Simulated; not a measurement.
# C6F6: the cost of one run

Computed with an electronic-structure code (the levels named in each step, unless a step's input says otherwise).

### Step 1. The starting structure

Bond lengths: F1–C2 1.330 Å, C2–C3 1.393 Å, C3–F4 1.330 Å, C3–C5 1.393 Å, C5–F6 1.330 Å, C5–C7 1.393 Å, C7–F8 1.330 Å, C7–C9 1.393 Å, C9–F10 1.330 Å, C2–C11 1.393 Å, C9–C11 1.393 Å, C11–F12 1.330 Å. Angles (14 of 18 angles, heavy atoms first): F1–C2–C3 120.0°, F1–C2–C11 120.0°, C3–C2–C11 120.0°, C2–C3–F4 120.0°, C2–C3–C5 120.0°, F4–C3–C5 120.0°, C3–C5–F6 120.0°, C3–C5–C7 120.0°, F6–C5–C7 120.0°, C5–C7–F8 120.0°, C5–C7–C9 120.0°, F8–C7–C9 120.0°, C7–C9–F10 120.0°, C7–C9–C11 120.0°.

As a file:

```xyz
12

F     2.6620    0.5578    0.1214
C     1.3620    0.2854    0.0619
C     0.9301   -1.0370   -0.0102
F     1.8178   -2.0267   -0.0194
C    -0.4320   -1.3224   -0.0718
F    -0.8442   -2.5845   -0.1399
C    -1.3621   -0.2854   -0.0614
F    -2.6621   -0.5579   -0.1195
C    -0.9301    1.0370    0.0107
F    -1.8178    2.0266    0.0213
C     0.4320    1.3223    0.0718
F     0.8445    2.5844    0.1399
```

### Step 2. A rough first relaxation, PBE-D4/def2-SVP

This run stands in another session on the same molecule. It ended at:

```xyz
12

F     2.6785    0.5613    0.1214
C     1.3745    0.2880    0.0625
C     0.9386   -1.0465   -0.0101
F     1.8290   -2.0393   -0.0199
C    -0.4359   -1.3345   -0.0720
F    -0.8495   -2.6005   -0.1407
C    -1.3745   -0.2880   -0.0617
F    -2.6785   -0.5613   -0.1206
C    -0.9385    1.0464    0.0109
F    -1.8290    2.0392    0.0207
C     0.4359    1.3344    0.0728
F     0.8496    2.6005    0.1415
```

### Step 3. Relaxation, PBE0-D4/def2-TZVP

input.yaml

```yaml
crystal:
  periodic: [false, false, false]
  atoms:
    - { symbol: F, position_ang: [2.6785267, 0.56125119, 0.12139271] }
    - { symbol: C, position_ang: [1.37446671, 0.28797309, 0.06254599] }
    - { symbol: C, position_ang: [0.93855785, -1.04645389, -0.01005361] }
    - { symbol: F, position_ang: [1.82904553, -2.03925798, -0.01991165] }
    - { symbol: C, position_ang: [-0.4359203, -1.33446329, -0.0719505] }
    - { symbol: F, position_ang: [-0.84951386, -2.60053182, -0.14074221] }
    - { symbol: C, position_ang: [-1.3744526, -0.28802234, -0.06172766] }
    - { symbol: F, position_ang: [-2.67851483, -0.56129012, -0.12061625] }
    - { symbol: C, position_ang: [-0.93854596, 1.046406, 0.01087149] }
    - { symbol: F, position_ang: [-1.82903875, 2.03920563, 0.02068841] }
    - { symbol: C, position_ang: [0.43593277, 1.334412, 0.07277887] }
    - { symbol: F, position_ang: [0.84956673, 2.60047153, 0.14151441] }
basis:
  gaussian: { orbitals: def2-TZVP }
hamiltonian:
  xc: pbe0
  dispersion: d4
relax:
  f_tol: 0.002
  max_steps: 150
```

Launch:

```
> dft run input.yaml --threads 4 --pin off --max-ram 10240MiB --backend cpu --events-out ev --progress --plain --runs-dir out
```

Q: Estimate wall time and peak memory on 4 threads of Arm Neoverse N1, shared host.

About 2 min, with a peak of 1.8 GiB.
